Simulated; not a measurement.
**HfNb: a trial structure relaxed**

Aim: relax HfNb from this start, CuAu (L1_0) type (P4/mmm, No. 123), and see where it ends.

Program: an electronic-structure code. Level of theory: DFT PBE, scalar-relativistic, plane waves, PAW. These are calculated values, not measurements.

## Step 1: Starting point

It takes space group P4/mmm (No. 123, tetragonal). Conventional cell: a = 3.156 Å, b = 3.156 Å, c = 4.137 Å, α = 90.00°, β = 90.00°, γ = 90.00°. Around Hf (site symmetry 4/mmm) lie 8 Nb at 3.04 Å and 4 Hf at 3.16 Å. Nb (site symmetry 4/mmm) is surrounded by 8 Hf at 3.04 Å and 4 Nb at 3.16 Å.

Structure file:

```cif
data_structure
_symmetry_space_group_name_H-M 'P4/mmm'
_symmetry_Int_Tables_number 123
_cell_length_a 3.1561
_cell_length_b 3.1561
_cell_length_c 4.1368
_cell_angle_alpha 90.000
_cell_angle_beta 90.000
_cell_angle_gamma 90.000
_cell_volume 41.21
loop_
_atom_site_label
_atom_site_type_symbol
_atom_site_symmetry_multiplicity
_atom_site_Wyckoff_symbol
_atom_site_fract_x
_atom_site_fract_y
_atom_site_fract_z
_atom_site_occupancy
Hf1 Hf 1 d 0.50000 0.50000 0.50000 1
Nb1 Nb 1 a 0.00000 0.00000 0.00000 1
```

## Step 2: Quick check of gap, pressure and forces

File input.yaml:

```yaml
crystal:
  lattice:
    - [3.1561133844, 0.0, 0.0]
    - [0.0, 3.1561133844, 0.0]
    - [0.0, 0.0, 4.1367629003]
  atoms:
    - { symbol: Hf, position: [0.5, 0.5, 0.5] }
    - { symbol: Nb, position: [0.0, 0.0, 0.0] }
basis:
  ecutwfc: 420
kpoints:
  mp_grid: { grid: [6, 6, 4] }
hamiltonian:
  xc: pbe
scf:
  occupations: { method: gaussian, width: 0.1 }
  lower_state_search: "off"
output:
  forces: true
  stress: true
  eigenvalues: true
```

Run with:

```bash
$ dft run input.yaml --threads 1 --pin off --max-ram 2560MiB --backend cpu --events-out ev --progress --plain --runs-dir out
```

Output, cut to the lines that bear on the results:

```text
Warning: RAYON_NUM_THREADS=1 ignored (pool sized by the plan → 1); use --threads N
[...]
Pseudopotentials: kind: paw
Pseudopotential: Hf, paw, valence charge 26, recommended cutoff 420 eV (normal), Hf.paw
Pseudopotential: Nb, paw, valence charge 13, recommended cutoff 420 eV (normal), Nb.paw
Functional definition: PBE
[...]
Crystal: 2 atoms, lattice volume = 41.207 Å³
Basis set: ecut = 420 eV, 821 PW (Γ), exchange–correlation on 48×48×60 points (8 copies of the dense FFT grid, shifted against one another)
Bands: 24, of which v1, the nominal top of the filled ones, is band 20 counted from 1 (19 counted from 0)
Symmetry: 16 space group operations
Space group: P4/mmm (ITA 123), of the structure as read, at distance tolerance 3.5e-5 Å
[...]
SCF iter   7: F=-20273.249461 eV  HF=-20273.249461 eV  |F-HF|=3.67e-9  |Δ(HF+E_count)|=   3.39e-9  Δρ=4.22e-6  dr2=6.73e-9  ethr=2.30e-10  ⟨swp⟩=4.7  Hψ=2760  notcnv=0
[...]
SCF converged after 7 iterations
Free energy (F): -20273.249461 eV
[...]
E sigma→0 (E₀):  -20273.240991 eV
Entropy (-TS):   -0.016940 eV (-8.470 meV/atom)
Fermi energy:    18.490389 eV
[...]
--- Forces (eV/Å), atoms counted from 1 ---
  atom   1  Hf     0.00000000     0.00000000     0.00000000
  atom   2  Nb    -0.00000000     0.00000000     0.00000000
[...]
--- Stress (GPa, compression-positive) ---
       -0.494755       0.000000       0.000000
        0.000000      -0.494755       0.000000
        0.000000       0.000000      -1.576854
  P = ⅓ Tr σ = -0.8555 GPa (-8.555 kbar)
--- Band table (eV; the first three rows and the last of 30) ---
[... band rows left out ...]
[...]
```

It took 2.3 s on 1 thread of Arm Neoverse V1, shared host; peak memory 0.31 GiB.

From the probe: pressure -0.9 GPa, largest force 0.00 eV/Å, gap on this mesh none (metal). The gap decides the next run's mesh: 18×18×14 points.

## Step 3: Full relaxation

input.yaml, as its differences from that of step 2:

```diff
@@ -11,3 +11,3 @@
 kpoints:
-  mp_grid: { grid: [6, 6, 4] }
+  mp_grid: { grid: [18, 18, 14] }
 hamiltonian:
@@ -16,3 +16,2 @@
   occupations: { method: gaussian, width: 0.1 }
-  lower_state_search: "off"
 output:
@@ -21 +20,6 @@
   eigenvalues: true
+relax:
+  adjacent_minimum: "off"
+  f_tol: 0.01
+  max_steps: 80
+  cell: { stress_tol: 0.05 }
```

Run with:

```bash
$ dft run input.yaml --threads 1 --pin off --max-ram 2560MiB --backend cpu --events-out ev --progress --plain --runs-dir out
```

Output:

```text
Warning: RAYON_NUM_THREADS=1 ignored (pool sized by the plan → 1); use --threads N
Engine: dft, aarch64-unknown-linux-gnu
[... 4 set-up lines as earlier in the session ...]
  parameter kappa = 0.804
  parameter beta = 0.06672455060314922
  exchange = pbe_x(kappa = kappa, mu = beta*pi^2/3)
  correlation = pbe_c(beta = beta)
Crystal: 2 atoms, lattice volume = 41.207 Å³
Basis set: ecut = 420 eV, 821 PW (Γ), exchange–correlation on 48×48×60 points (8 copies of the dense FFT grid, shifted against one another)
Bands: 24, of which v1, the nominal top of the filled ones, is band 20 counted from 1 (19 counted from 0)
[... 2 set-up lines as earlier in the session ...]
k-points: 440 of 4536
Non-local potential: Hf, projectors of the file, l = 0: 3, l = 1: 2, l = 2: 2, l = 3: 3
Non-local potential: Nb, projectors of the file, l = 0: 3, l = 1: 2, l = 2: 2, l = 3: 1
PAW form: soft (Blöchl's): semilocal exchange-correlation on the pseudo side does not see the compensation charge
PAW one-centre angular grid: Hf, 590 points (default); XC on 64 Gauss nodes
PAW one-centre angular grid: Nb, 590 points (default); XC on 64 Gauss nodes
Initial density: superposition of atomic densities (neutral atoms: chi_scale 0, normalization atom), corrected by the library's trained network
Initial wavefunctions: pseudopotential atomic-orbital guess
Functional: x = pbe(κ = 0.804, μ = 0.2195149727645171), c = pbe(β = 0.06672455060314922)
SCF iter   1: F=—  HF=-20273.257996 eV  |F-HF|=—  |Δ(HF+E_count)|=         —  Δρ=3.37e-3  dr2=3.11e-3  ethr=1.77e-3  ⟨swp⟩=5.0  Hψ=38445  notcnv=0
preconditioner: auto → Kerker (q_TF=auto, 2.703 Å⁻¹)  [metal: Δε(μ)=0.003 eV  Ē_g=17.577 eV  σ=0.100 eV  W_gap=0.02  n_scr=14 (ndim 8)  ℏωp=34.2 eV  f_vac=0.000  D(μ)=3.14/eV (n_scr^D=36)]
SCF iter   2: F=—  HF=-20273.258896 eV  |F-HF|=—  |Δ(HF+E_count)|=   9.00e-4  Δρ=2.04e-3  dr2=1.29e-3  ethr=7.97e-6  ⟨swp⟩=2.0  Hψ=16001  notcnv=0
SCF iter   3: F=—  HF=-20273.258865 eV  |F-HF|=—  |Δ(HF+E_count)|=   3.05e-5  Δρ=2.57e-4  dr2=2.52e-5  ethr=3.31e-6  ⟨swp⟩=2.0  Hψ=16849  notcnv=0
SCF iter   4: F=—  HF=-20273.258853 eV  |F-HF|=—  |Δ(HF+E_count)|=   1.20e-5  Δρ=8.92e-5  dr2=3.64e-6  ethr=6.45e-8  ⟨swp⟩=2.0  Hψ=15248  notcnv=0
SCF iter   5: F=—  HF=-20273.258852 eV  |F-HF|=—  |Δ(HF+E_count)|=   1.21e-6  Δρ=4.36e-5  dr2=1.34e-6  ethr=9.34e-9  ⟨swp⟩=2.0  Hψ=19059  notcnv=0
SCF iter   6: F=—  HF=-20273.258851 eV  |F-HF|=—  |Δ(HF+E_count)|=   6.81e-7  Δρ=1.85e-5  dr2=1.83e-7  ethr=3.43e-9  ⟨swp⟩=2.0  Hψ=15002  notcnv=0
SCF iter   7: F=-20273.258851 eV  HF=-20273.258851 eV  |F-HF|=9.68e-9  |Δ(HF+E_count)|=   3.43e-9  Δρ=4.52e-6  dr2=1.28e-8  ethr=2.56e-10  ⟨swp⟩=4.9  Hψ=37881  notcnv=0
SCF 1 converged in 7 iterations: F = -20273.258851 eV  dr2 = 1.28e-8
relax step   1: F+E_penalty+E_count = -20273.25885129 eV  Δ(F+E_penalty+E_count) = +0.000e0 eV  max|allowed force component| = 1.479e-30 eV/Å  Δτ_max = 0.0000 Å  P = -1.134 GPa  Ω = 41.207 Å³  (7 SCF iters, dr2 threshold 1.00e-7 eV, accepted)
Crystal: 2 atoms, lattice volume = 40.186 Å³
Basis set: ecut = 420 eV, 805 PW (Γ), exchange–correlation on 48×48×60 points (8 copies of the dense FFT grid, shifted against one another)
Initial density: handed on by an earlier stage of this run
Initial wavefunctions: those handed on with the density
iter 1 solved again at ethr=1.89e-5 eV; its pass at ethr=3.10e-3 eV (dr2=7.36e-3 eV) is discarded
SCF iter   1: F=—  HF=-20273.277164 eV  |F-HF|=—  |Δ(HF+E_count)|=         —  Δρ=3.50e-3  dr2=7.01e-3  ethr=1.89e-5  ⟨swp⟩=1.9  Hψ=65732  notcnv=0
preconditioner: auto → Kerker (q_TF=auto, 2.715 Å⁻¹)  [metal: Δε(μ)=0.001 eV  Ē_g=17.611 eV  σ=0.100 eV  W_gap=0.00  n_scr=14 (ndim 8)  ℏωp=34.7 eV  f_vac=0.000  D(μ)=3.13/eV (n_scr^D=36)]
SCF iter   2: F=—  HF=-20273.276393 eV  |F-HF|=—  |Δ(HF+E_count)|=   7.71e-4  Δρ=1.85e-3  dr2=9.98e-4  ethr=1.80e-5  ⟨swp⟩=1.9  Hψ=11570  notcnv=0
SCF iter   3: F=—  HF=-20273.276366 eV  |F-HF|=—  |Δ(HF+E_count)|=   2.68e-5  Δρ=7.33e-4  dr2=1.93e-4  ethr=2.56e-6  ⟨swp⟩=2.2  Hψ=15636  notcnv=0
SCF iter   4: F=—  HF=-20273.276358 eV  |F-HF|=—  |Δ(HF+E_count)|=   8.39e-6  Δρ=2.58e-4  dr2=1.99e-5  ethr=4.95e-7  ⟨swp⟩=2.0  Hψ=18653  notcnv=0
SCF iter   5: F=—  HF=-20273.276336 eV  |F-HF|=—  |Δ(HF+E_count)|=   2.21e-5  Δρ=8.58e-5  dr2=1.93e-6  ethr=5.11e-8  ⟨swp⟩=2.3  Hψ=19688  notcnv=0
SCF iter   6: F=-20273.276336 eV  HF=-20273.276336 eV  |F-HF|=5.22e-8  |Δ(HF+E_count)|=   5.13e-7  Δρ=1.41e-5  dr2=9.56e-8  ethr=5.13e-10  ⟨swp⟩=4.5  Hψ=55109  notcnv=0
SCF 2 converged in 6 iterations: F = -20273.276336 eV  dr2 = 9.56e-8
relax step   2: F+E_penalty+E_count = -20273.27633610 eV  Δ(F+E_penalty+E_count) = -1.748e-2 eV  max|allowed force component| = 1.006e-29 eV/Å  Δτ_max = 0.0000 Å  P = +1.634 GPa  Ω = 40.186 Å³  energy of the carried Pulay correction = +2.306e-4 eV  (6 SCF iters, dr2 threshold 2.00e-7 eV, accepted)
Crystal: 2 atoms, lattice volume = 39.286 Å³
Basis set: ecut = 420 eV, 773 PW (Γ), exchange–correlation on 48×48×60 points (8 copies of the dense FFT grid, shifted against one another)
iter 1 solved again at ethr=2.37e-5 eV; its pass at ethr=3.10e-3 eV (dr2=9.25e-3 eV) is discarded
SCF iter   1: F=—  HF=-20273.307342 eV  |F-HF|=—  |Δ(HF+E_count)|=         —  Δρ=5.35e-3  dr2=8.88e-3  ethr=2.37e-5  ⟨swp⟩=2.0  Hψ=74263  notcnv=0
preconditioner: auto → Kerker (q_TF=auto, 2.725 Å⁻¹)  [metal: Δε(μ)=0.004 eV  Ē_g=17.671 eV  σ=0.100 eV  W_gap=0.02  n_scr=14 (ndim 8)  ℏωp=35.0 eV  f_vac=0.000  D(μ)=3.31/eV (n_scr^D=36)]
SCF iter   2: F=—  HF=-20273.306881 eV  |F-HF|=—  |Δ(HF+E_count)|=   4.61e-4  Δρ=3.17e-3  dr2=2.33e-3  ethr=2.28e-5  ⟨swp⟩=1.8  Hψ=11177  notcnv=0
SCF iter   3: F=—  HF=-20273.307068 eV  |F-HF|=—  |Δ(HF+E_count)|=   1.87e-4  Δρ=7.70e-4  dr2=1.67e-4  ethr=5.99e-6  ⟨swp⟩=2.9  Hψ=19100  notcnv=0
SCF iter   4: F=—  HF=-20273.307090 eV  |F-HF|=—  |Δ(HF+E_count)|=   2.14e-5  Δρ=3.15e-4  dr2=2.84e-5  ethr=4.29e-7  ⟨swp⟩=3.1  Hψ=21915  notcnv=0
SCF iter   5: F=—  HF=-20273.307051 eV  |F-HF|=—  |Δ(HF+E_count)|=   3.91e-5  Δρ=1.11e-4  dr2=4.21e-6  ethr=7.28e-8  ⟨swp⟩=3.0  Hψ=25010  notcnv=0
SCF iter   6: F=—  HF=-20273.307051 eV  |F-HF|=—  |Δ(HF+E_count)|=   1.90e-7  Δρ=3.26e-5  dr2=7.26e-7  ethr=1.08e-8  ⟨swp⟩=2.4  Hψ=18752  notcnv=0
SCF iter   7: F=-20273.307051 eV  HF=-20273.307051 eV  |F-HF|=2.06e-8  |Δ(HF+E_count)|=   1.12e-7  Δρ=5.59e-6  dr2=1.81e-8  ethr=5.13e-10  ⟨swp⟩=7.2  Hψ=57636  notcnv=0
SCF 3 converged in 7 iterations: F = -20273.307051 eV  dr2 = 1.81e-8
relax step   3: F+E_penalty+E_count = -20273.30705060 eV  Δ(F+E_penalty+E_count) = -3.071e-2 eV  max|allowed force component| = 9.368e-30 eV/Å  Δτ_max = 0.0000 Å  P = +3.715 GPa  Ω = 39.286 Å³  energy of the carried Pulay correction = +4.276e-4 eV  (7 SCF iters, dr2 threshold 2.00e-7 eV, accepted)
[... 12 lines left out ...]
relax step   4: F+E_penalty+E_count = -20273.34590467 eV  Δ(F+E_penalty+E_count) = -3.885e-2 eV  max|allowed force component| = 3.353e-30 eV/Å  Δτ_max = 0.0000 Å  P = +3.990 GPa  Ω = 38.950 Å³  energy of the carried Pulay correction = +4.856e-4 eV  (7 SCF iters, dr2 threshold 2.00e-7 eV, accepted)
[... 11 lines left out ...]
relax step   5: F+E_penalty+E_count = -20273.37764234 eV  Δ(F+E_penalty+E_count) = -3.174e-2 eV  max|allowed force component| = 9.664e-30 eV/Å  Δτ_max = 0.0000 Å  P = +2.152 GPa  Ω = 39.356 Å³  energy of the carried Pulay correction = +3.555e-4 eV  (6 SCF iters, dr2 threshold 2.00e-7 eV, accepted)
[... 11 lines left out ...]
relax step   6: F+E_penalty+E_count = -20273.38056867 eV  Δ(F+E_penalty+E_count) = -2.926e-3 eV  max|allowed force component| = 2.229e-29 eV/Å  Δτ_max = 0.0000 Å  P = -1.051 GPa  Ω = 40.317 Å³  energy of the carried Pulay correction = +1.213e-4 eV  (7 SCF iters, dr2 threshold 2.00e-7 eV, accepted)
[... 10 lines left out ...]
relax step   7: F+E_penalty+E_count = -20273.38172877 eV  Δ(F+E_penalty+E_count) = -1.160e-3 eV  max|allowed force component| = 3.353e-30 eV/Å  Δτ_max = 0.0000 Å  P = +0.018 GPa  Ω = 39.985 Å³  energy of the carried Pulay correction = +2.021e-4 eV  (6 SCF iters, dr2 threshold 2.00e-7 eV, accepted)
[... 12 lines left out ...]
relax step   8: F+E_penalty+E_count = -20273.38253361 eV  Δ(F+E_penalty+E_count) = -8.048e-4 eV  max|allowed force component| = 1.972e-31 eV/Å  Δτ_max = 0.0000 Å  P = +0.035 GPa  Ω = 39.985 Å³  stress off target by 5.73e-2 GPa  SCF on the basis re-selected at this cell (its energy is not comparable with the rows above)  (7 SCF iters)
[... 10 lines left out ...]
relax step   9: F+E_penalty+E_count = -20273.38254521 eV  Δ(F+E_penalty+E_count) = -1.160e-5 eV  max|allowed force component| = 9.565e-30 eV/Å  Δτ_max = 0.0000 Å  P = +0.003 GPa  Ω = 39.995 Å³  energy of the carried Pulay correction = -2.268e-6 eV  (5 SCF iters, dr2 threshold 8.21e-9 eV, accepted)
iter 1 solved again at ethr=2.93e-9 eV; its pass at ethr=3.10e-3 eV (dr2=1.14e-6 eV) is discarded
SCF iter   1: F=—  HF=-20273.382500 eV  |F-HF|=—  |Δ(HF+E_count)|=         —  Δρ=3.24e-6  dr2=1.59e-9  ethr=2.93e-9  ⟨swp⟩=4.0  Hψ=72141  notcnv=0
preconditioner: auto → Kerker (q_TF=auto, 2.717 Å⁻¹)  [metal: Δε(μ)=0.004 eV  Ē_g=17.678 eV  σ=0.100 eV  W_gap=0.03  n_scr=18 (ndim 8)  ℏωp=34.7 eV  f_vac=0.000  D(μ)=4.04/eV (n_scr^D=56)]
SCF iter   2: F=—  HF=-20273.382548 eV  |F-HF|=—  |Δ(HF+E_count)|=   4.78e-5  Δρ=1.99e-6  dr2=1.06e-9  ethr=4.08e-12  ⟨swp⟩=2.2  Hψ=19557  notcnv=0
SCF iter   3: F=—  HF=-20273.382548 eV  |F-HF|=—  |Δ(HF+E_count)|=  1.20e-10  Δρ=1.28e-6  dr2=3.04e-10  ethr=2.73e-12  ⟨swp⟩=2.0  Hψ=15260  notcnv=0
SCF iter   4: F=—  HF=-20273.382548 eV  |F-HF|=—  |Δ(HF+E_count)|=  1.09e-10  Δρ=2.81e-7  dr2=2.43e-11  ethr=1.00e-12  ⟨swp⟩=1.4  Hψ=10803  notcnv=0
SCF iter   5: F=-20273.382548 eV  HF=-20273.382548 eV  |F-HF|=0.00e0  |Δ(HF+E_count)|=    0.00e0  Δρ=5.44e-8  dr2=1.09e-12  ethr=1.00e-12  ⟨swp⟩=5.0  Hψ=42539  notcnv=0
SCF 10 converged in 5 iterations: F = -20273.382548 eV  dr2 = 1.09e-12
relax step  10: F+E_penalty+E_count = -20273.38254766 eV  Δ(F+E_penalty+E_count) = -2.444e-6 eV  max|allowed force component| = 1.607e-29 eV/Å  Δτ_max = 0.0000 Å  P = +0.003 GPa  Ω = 39.995 Å³  stress off target by 4.14e-3 GPa  SCF on the basis re-selected at this cell (its energy is not comparable with the rows above)  (5 SCF iters)
basis re-selected at this cell: Δ(F+E_penalty+E_count) = -2.444e-6 eV, ΔP = -0.000 GPa vs the last step (what re-selecting the basis moved, of the pressure what is left beyond the Pulay correction that the steps carried, after the strain that the cell walked since its last selection, with what the two solves' SCF thresholds leave and, on support functions, any second-order correction that the steps lacked; it is no measure of the basis error at this ecutwfc). This SCF's stress stands 4.14e-3 GPa from its target on what of the cell is left free (relax.cell.stress_tol is 5.00e-2 GPa) and its largest allowed force component is 1.61e-29 eV/Å (relax.f_tol is 1.00e-2 eV/Å): within both
SCF converged after 5 iterations
Free energy (F): -20273.382548 eV
Harris-Foulkes:  -20273.382548 eV  (|F-HF|=0.00e0)
Internal energy: -20273.362324 eV  (E = F + TS)
E sigma→0 (E₀):  -20273.372436 eV
Entropy (-TS):   -0.020224 eV (-10.112 meV/atom)
Fermi energy:    18.912467 eV
--- Per-component energies (eV) ---
  E_band       = -25.859137
  E_kinetic    = 820.115721
  E_local      = -6050.582039  (includes V_loc(G=0)·N_el)
  E_nonlocal   = -1123.574093
  E_hartree    = 2747.222339
  E_xc         = -475.869378
  E_vxc        = -479.464168  (∫ρ·V_xc dr)
  E_paw        = -10001.781908  (= ΣΔE_a)
  E_vpaw       = 1313.200744  (= ΣTr[D̂ρ^β])
  E_aug_tail   = 0.000006  (compensation charges beyond the density's cutoff)
  E_ewald      = -6188.892972
  E_smearing   = -0.020224  (= −TS)
  E_closure    = -0.000000  (closes the sum)
  Σ components = -20273.382548   (vs F -20273.382548, Δ=0.00e0)
--- Forces (eV/Å), atoms counted from 1 ---
  atom   1  Hf     0.00000000     0.00000000     0.00000000
  atom   2  Nb     0.00000000    -0.00000000     0.00000000
  max |Σ_I F_I| component: 3.10e-29 eV/Å
--- Stress (GPa, compression-positive) ---
        0.004139       0.000000       0.000000
        0.000000       0.004139       0.000000
        0.000000       0.000000       0.000481
  P = ⅓ Tr σ = 0.0029 GPa (0.029 kbar)
--- Band table (eV; the first three rows and the last of 440) ---
  k-point 0: bands = ["-42.2404", "-35.3367", "-11.5532", "-11.5524", "-11.5524", "-10.6553", "-10.6553", "-10.6547", "7.7853", "7.7854", "7.7854", "7.7965", "7.7965", "7.7967", "7.7967", "12.3772", "15.7887", "15.7903", "19.7604", "19.7604", "19.7699", "22.7701", "22.7853", "25.4029"]
  k-point 1: bands = ["-42.2400", "-35.3362", "-11.5551", "-11.5444", "-11.5444", "-10.6737", "-10.6625", "-10.6625", "7.7846", "7.7858", "7.7858", "7.7953", "7.7963", "7.7967", "7.7967", "12.4783", "15.8452", "15.8658", "19.7430", "19.7430", "19.8132", "22.6035", "22.8377", "24.8093"]
  k-point 2: bands = ["-42.2388", "-35.3350", "-11.5597", "-11.5212", "-11.5212", "-10.7274", "-10.6837", "-10.6837", "7.7827", "7.7867", "7.7867", "7.7915", "7.7950", "7.7973", "7.7973", "12.7748", "16.0089", "16.0798", "19.7001", "19.7001", "19.9412", "22.1464", "22.9828", "23.8643"]
  k-point 439: bands = ["-42.2167", "-35.3024", "-11.5127", "-11.5127", "-11.5105", "-11.0378", "-11.0378", "-11.0361", "7.7829", "7.7841", "7.7841", "7.7845", "7.8028", "7.8028", "7.8029", "17.7876", "17.7929", "17.7929", "18.4129", "18.4178", "18.4178", "22.5145", "22.5198", "24.9769"]
--- Relaxed structure (8 steps of the walk, 8 accepted, 2 SCFs on fresh bases) ---
  F+E_penalty+E_count = -20273.38254766 eV   max|allowed force component| = 1.607e-29 eV/Å   (the final SCF, on the basis selected at the relaxed cell)
  cell:  # Å, volume = 39.9947 Å³
    - [3.4187094227392385, -1.517854858414245e-33, 0.0]
    - [-1.517854858414245e-33, 3.4187094227392385, 0.0]
    - [0.0, 0.0, 3.421983163405521]
  atoms:
    - { symbol: Hf, position: [0.5, 0.5, 0.5] }
    - { symbol: Nb, position: [1.2165705980350459e-34, -1.5195958976190875e-35, 0.0] }
```

It took 4.8 min on 1 thread of Arm Neoverse V1, shared host; peak memory 0.62 GiB.

Relaxation path:

| step | E - E(step 1) (eV/cell) | largest force component (eV/Å) | pressure (GPa) | volume (Å³) |
| --- | --- | --- | --- | --- |
| 1 | 0.0000 | 0.0000 | -1.13 | 41.21 |
| 2 | -0.0175 | 0.0000 | 1.63 | 40.19 |
| 3 | -0.0482 | 0.0000 | 3.71 | 39.29 |
| 4 | -0.0871 | 0.0000 | 3.99 | 38.95 |
| 5 | -0.1188 | 0.0000 | 2.15 | 39.36 |
| 6 | -0.1217 | 0.0000 | -1.05 | 40.32 |
| 7 | -0.1229 | 0.0000 | 0.02 | 39.98 |
| 8 | -0.1237 | 0.0000 | 0.04 | 39.98 |
| 9 | -0.1237 | 0.0000 | 0.00 | 39.99 |
| 10 | -0.1237 | 0.0000 | 0.00 | 39.99 |

Step 1 is the start. Steps 8, 10 each repeat the geometry before them on a plane-wave basis chosen anew, so the energy can jump there without any move.

|  | before | after | change |
| --- | --- | --- | --- |
| a (Å) | 3.156 | 3.419 | +8.3 % |
| b (Å) | 3.156 | 3.419 | +8.3 % |
| c (Å) | 4.137 | 3.422 | -17.3 % |
| volume (Å³/atom) | 20.60 | 20.00 | -2.9 % |
| shortest distance (Å) | 3.043 | 2.962 | -2.7 % |
| space group (0.01 Å) | P4/mmm | Pm-3m | changed |

Forces and stress were held to the start's 16 operations: a distortion of lower symmetry was not tested.

## Step 4: Changed: ecutwfc 14.7 Ry, dr2_threshold 1.0e-08, preconditioner kerker_dos

File input.yaml:

```yaml
crystal:
  lattice:
    - [3.4187094227, 0.0, 0.0]
    - [0.0, 3.4187094227, 0.0]
    - [0.0, 0.0, 3.4219831634]
  atoms:
    - { symbol: Hf, position: [0.5, 0.5, 0.5] }
    - { symbol: Nb, position: [0.0, 0.0, 0.0] }
basis:
  ecutwfc: "14.7 Ry"
kpoints:
  mp_grid: { grid: [18, 18, 14] }
hamiltonian:
  xc: pbe
scf:
  occupations: { method: gaussian, width: 0.1 }
  convergence: { dr2_threshold: 1.0e-08 }
  mixing: { preconditioner: kerker_dos }
output:
  forces: true
  eigenvalues: true
  stress: true
```

Run with:

```bash
$ dft run input.yaml --threads 1 --pin off --max-ram 2560MiB --backend cpu --events-out ev --progress --plain --runs-dir out
```

Output, cut to the lines that bear on the results:

```text
Warning: basis.ecutwfc = 200.00368890801178 eV is below the records' recommended 420 eV, and the density's cutoff is lower with it unless basis.ecutrho_ratio is high enough to keep the records' density cutoff: compare with a run at a higher cutoff
Warning: output.stress: scf.convergence.dr2_threshold = 1e-8 eV is looser than the 2e-10 eV advised for a printed stress (1e-10 eV for each atom of the cell: 2). What an SCF threshold leaves in a stress goes as its square root, and in the free energy as the threshold itself, and one [...]
Warning: RAYON_NUM_THREADS=1 ignored (pool sized by the plan → 1); use --threads N
[...]
[... 1 set-up line as earlier in the session ...]
[...]
SCF converged after 10 iterations
Free energy (F): -20265.409872 eV
[...]
E sigma→0 (E₀):  -20265.400098 eV
Entropy (-TS):   -0.019549 eV (-9.774 meV/atom)
Fermi energy:    18.888338 eV
[...]
--- Forces (eV/Å), atoms counted from 1 ---
  atom   1  Hf    -0.00000000    -0.00000000     0.00000000
  atom   2  Nb    -0.00000000     0.00000000     0.00000000
[...]
--- Stress (GPa, compression-positive) ---
        0.055506       0.000000       0.000000
        0.000000       0.055506       0.000000
        0.000000       0.000000       0.145871
  P = ⅓ Tr σ = 0.0856 GPa (0.856 kbar)
--- Band table (eV; the first three rows and the last of 440) ---
[... band rows left out ...]
[...]
```

Wall time 13 s (1 thread of Arm Neoverse V1, shared host); peak memory 0.41 GiB.

| run | ending | energy change | pressure (GPa) | gap (eV) | force (eV/Å) | cycles | time |
| --- | --- | --- | --- | --- | --- | --- | --- |
| step 3 | converged | 0 | 0.0 | 0.00 | 0.00 | - | 4.8 min |
| variant | converged | +3.99 eV/atom | 0.1 | 0.00 | 0.00 | 10 | 13 s |

Changing the cutoff, convergence setting and mixing moves the energy by +3.99 eV/atom. The lower cutoff gives the higher energy: the smaller basis describes the state less well. The log warns that the cutoff is under what these potentials recommend, so the shift is basis error. The variant is not converged in its settings.

(Part 1 of 3 ends here.)
